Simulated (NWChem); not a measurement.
# C$_{4}$H$_{7}$Cl; SMILES CC(=CCl)C

Results from NWChem. Pople sets run with spherical d functions. The geometry was optimised at PBE0/def2-SVP. Not confirmed as a minimum by frequencies. B3LYP is NWChem's, with the RPA form of VWN correlation. Vertical excitations in the gas phase; the lowest state need not have the same character in each row.

| level | lowest excitation, singlet (eV) | oscillator strength of that lowest state | orbital gap (eV) |
|---|---|---|---|
| PBE/6-31+G*, TDA | 5.52 | 0.002 | 4.92 |
| B3LYP/6-31+G*, TDA | 5.90 | 0.001 | 6.55 |
| PBE0/6-31+G*, TDA | 6.17 | 0.001 | 6.99 |
